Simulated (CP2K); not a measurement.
# C2H7BO (SMILES CCBO) at PM3

Aim: the energy change on altering one bond length of C2H7BO at PM3, from 2 runs. 

The results are computed with CP2K 2026.2.

3 further runs of the same task are left out: 1 that didn't finish, 2 set aside as unsound or not needed.

## 1. Starting point

The species is C2H7BO (11 atoms), meant as a singlet with charge 0. As SMILES, `CCBO`. The shape is that of a PBE0-D4/def2-TZVP optimisation. This is one conformer, not always the lowest.

Bond lengths: C1–C2 1.528 Å, C2–B3 1.569 Å, B3–O4 1.355 Å, C1–H5 1.093 Å, C1–H6 1.092 Å, C1–H7 1.093 Å, C2–H8 1.098 Å, C2–H9 1.101 Å, B3–H10 1.202 Å, O4–H11 0.962 Å. Some angles: C1–C2–B3 114.3°, C2–B3–O4 123.5°, C1–C2–H8 110.4°, C1–C2–H9 108.7°, B3–C2–H8 111.8°, B3–C2–H9 105.8°, C2–C1–H5 111.4°, C2–C1–H6 111.9°, C2–C1–H7 111.0°, C2–B3–H10 121.4°.

## 2. The energy at PM3

Contents of molecule.xyz:

```xyz
11

C     -0.556200     1.314000     0.194100
C     -0.148100    -0.126400     0.498700
B      0.844200    -0.749700    -0.545000
O      0.775200    -2.034600    -0.968200
H     -1.123600     1.378600    -0.737900
H     -1.178100     1.737200     0.986300
H      0.322300     1.954000     0.082400
H     -1.037300    -0.754700     0.640300
H      0.380300    -0.147700     1.464300
H      1.748300    -0.108300    -1.010000
H      0.038500    -2.519500    -0.584400
```

Contents of run.inp:

```
&FORCE_EVAL
    METHOD QUICKSTEP
    &DFT
        &QS
            METHOD PM3
            EPS_DEFAULT 1.0E-10
            &SE
                &COULOMB
                    CUTOFF [angstrom] 50
                    RC_RANGE [angstrom] 0
                &END COULOMB
                &EXCHANGE
                    CUTOFF [angstrom] 50
                    RC_RANGE [angstrom] 0
                &END EXCHANGE
            &END SE
        &END QS
        &POISSON
            PERIODIC NONE
            POISSON_SOLVER ANALYTIC
        &END POISSON
        &SCF
            SCF_GUESS ATOMIC
            EPS_SCF 1.0E-06
            MAX_SCF 100
            ADDED_MOS 4
            &DIAGONALIZATION
                ALGORITHM STANDARD
            &END DIAGONALIZATION
            &MIXING
                METHOD DIRECT_P_MIXING
                ALPHA 0.4
            &END MIXING
        &END SCF
        &PRINT
            &MOMENTS
                PERIODIC F
                REFERENCE COM
                MAX_MOMENT 1
            &END MOMENTS
            &MO ON
                ENERGIES T
                OCCUPATION_NUMBERS T
                NDIGITS 6
                &EACH
                    QS_SCF 0
                &END EACH
                ADD_LAST NUMERIC
            &END MO
            &HIRSHFELD OFF
            &END HIRSHFELD
        &END PRINT
    &END DFT
    &SUBSYS
        &CELL
            ABC 12.9 14.5 12.5
            PERIODIC NONE
        &END CELL
        &TOPOLOGY
            COORD_FILE_NAME molecule.xyz
            COORD_FILE_FORMAT XYZ
            &CENTER_COORDINATES
            &END CENTER_COORDINATES
        &END TOPOLOGY
    &END SUBSYS
&END FORCE_EVAL

&GLOBAL
    PROJECT_NAME run
    RUN_TYPE ENERGY
    PRINT_LEVEL MEDIUM
&END GLOBAL
```

The run is started by

```console
$ OMP_NUM_THREADS=1 cp2k.psmp -i run.inp -o run.out
```

The log of the run:

```text
CP2K| version string:                                       CP2K version 2026.2
[...]
 GLOBAL| Method name                                                        CP2K
[...]
 GLOBAL| Run type                                                         ENERGY
[...]
                             - Atoms:                                         11
[...]
                             - Spherical basis functions:                     23
[...]
 Number of electrons:                                                         24
[...]
     1 P_Mix/Diag. 0.40E+00    0.0     0.76935808       -19.1126936714 -1.91E+01
[...]
    18 DIIS/Diag.  0.10E-06    0.0     0.00000040       -25.6698617432 -1.78E-12
  *** SCF run converged in    18 steps ***
  Core-core repulsion energy [eV]:                           1459.13882153689292
  Core Hamiltonian energy [eV]:                             -1077.13819568979693
  Two-electron integral energy [eV]:                        -2161.02617457053202
  Electronic energy [eV]:                                   -2157.65128297506271
  Total energy [eV]:                                         -698.51246143816979
  Atomic reference energy [eV]:                               694.52882849200648
  Heat of formation [kcal/mol]:                               -91.86476537815682
[...]
 SE_DIPOLE| Moment [Debye]          1.15236173       0.14342167      -0.97843809
 SE_DIPOLE| Derivative [a.u.]       0.00000000       0.00000000       0.00000000
 ENERGY| Total FORCE_EVAL ( QS ) energy [hartree]            -25.669861743171531
[...]
```

It took 1.5 s on 1 thread of Intel Xeon at 2.50GHz (Skylake/Cascade Lake), shared host; peak memory 0.19 GiB.

## 3. The distorted shape at the same level

Contents of molecule.xyz:

```xyz
11

C     -0.819735     1.122011     0.227608
C     -0.411635    -0.318389     0.532208
B      0.580665    -0.941689    -0.511492
O      0.511665    -2.226589    -0.934692
H     -1.387135     1.186611    -0.704392
H     -1.441635     1.545211     1.019808
H      0.322300     1.954000     0.082400
H     -1.300835    -0.946689     0.673808
H      0.116765    -0.339689     1.497808
H      1.484765    -0.300289    -0.976492
H     -0.225035    -2.711489    -0.550892
```

Contents of run.inp:

```
&GLOBAL
  PROJECT_NAME run
  RUN_TYPE ENERGY
  PRINT_LEVEL MEDIUM
&END GLOBAL
&FORCE_EVAL
  METHOD Quickstep
  &DFT
    CHARGE 0
    MULTIPLICITY 1
    &QS
      METHOD PM3
      EPS_DEFAULT 1.0E-10
      &SE
        &COULOMB
          CUTOFF [angstrom] 50
          RC_RANGE [angstrom] 0
        &END COULOMB
        &EXCHANGE
          CUTOFF [angstrom] 50
          RC_RANGE [angstrom] 0
        &END EXCHANGE
      &END SE
    &END QS
    &POISSON
      PERIODIC NONE
      POISSON_SOLVER ANALYTIC
    &END POISSON
    ! self-consistent field
    &SCF
      SCF_GUESS ATOMIC
      EPS_SCF 1.0E-06
      MAX_SCF 100
      ADDED_MOS 4
      &DIAGONALIZATION
        ALGORITHM STANDARD
      &END DIAGONALIZATION
      &MIXING
        METHOD DIRECT_P_MIXING
        ALPHA 0.4
      &END MIXING
    &END SCF
    &PRINT
      &MOMENTS
        PERIODIC F
        REFERENCE COM
        MAX_MOMENT 1
      &END MOMENTS
      &MO ON
        ENERGIES T
        OCCUPATION_NUMBERS T
        NDIGITS 6
        &EACH
          QS_SCF 0
        &END EACH
        ADD_LAST NUMERIC
      &END MO
      &HIRSHFELD OFF
      &END HIRSHFELD
    &END PRINT
  &END DFT
  &SUBSYS
    &CELL
      ABC [angstrom] 12.9 14.7 12.5
      PERIODIC NONE
    &END CELL
    &TOPOLOGY
      COORD_FILE_NAME molecule.xyz
      COORD_FILE_FORMAT XYZ
      &CENTER_COORDINATES
      &END CENTER_COORDINATES
    &END TOPOLOGY
  &END SUBSYS
&END FORCE_EVAL
```

The run is started by

```console
$ OMP_NUM_THREADS=1 cp2k.psmp -i run.inp > run.out 2>&1
```

The log of the run:

```text
CP2K| version string:                                       CP2K version 2026.2
[...]
 GLOBAL| Method name                                                        CP2K
[...]
 GLOBAL| Run type                                                         ENERGY
[...]
                             - Atoms:                                         11
[...]
                             - Spherical basis functions:                     23
[...]
 Number of electrons:                                                         24
[...]
     1 P_Mix/Diag. 0.40E+00    0.0     0.76981249       -19.1952096146 -1.92E+01
[...]
    18 DIIS/Diag.  0.10E-06    0.0     0.00000039       -25.6331557763 -1.69E-12
  *** SCF run converged in    18 steps ***
  Core-core repulsion energy [eV]:                           1446.31345864503601
  Core Hamiltonian energy [eV]:                             -1074.70668959355771
  Two-electron integral energy [eV]:                        -2138.24082067200698
  Electronic energy [eV]:                                   -2143.82709992956143
  Total energy [eV]:                                         -697.51364128452531
  Atomic reference energy [eV]:                               694.52882849200648
  Heat of formation [kcal/mol]:                               -68.83142362464567
[...]
 SE_DIPOLE| Moment [Debye]          1.21451392       0.20237757      -0.98669692
 SE_DIPOLE| Derivative [a.u.]       0.00000000       0.00000000       0.00000000
 ENERGY| Total FORCE_EVAL ( QS ) energy [hartree]            -25.633155776326561
[...]
```

It took 1.5 s on 1 thread of Intel Xeon at 2.50GHz (Skylake/Cascade Lake), shared host; peak memory 0.19 GiB.

## 4. Results

At PM3:

| quantity | value |
| --- | --- |
| first shape: total energy | -25.66986 Eh |
| first shape: dipole moment | 1.52 D |
| first shape: HOMO energy | -11.18 eV |
| first shape: LUMO energy | 0.89 eV |
| first shape: HOMO–LUMO gap | 12.06 eV |
| first shape: heat of formation | -91.9 kcal/mol |
| distorted shape: total energy | -25.63316 Eh |
| distorted shape: dipole moment | 1.58 D |
| distorted shape: HOMO energy | -11.11 eV |
| distorted shape: LUMO energy | 0.89 eV |
| distorted shape: HOMO–LUMO gap | 12.01 eV |
| distorted shape: heat of formation | -68.8 kcal/mol |
| energy change with the C1–H7 bond stretched from 1.093 to 1.420 Å | 0.999 eV |

What this shows: With the C1–H7 bond stretched from 1.093 to 1.420 Å the energy rises by 1.00 eV (96.4 kJ/mol). The first shape isn't relaxed at this level, so the change isn't measured from a minimum.
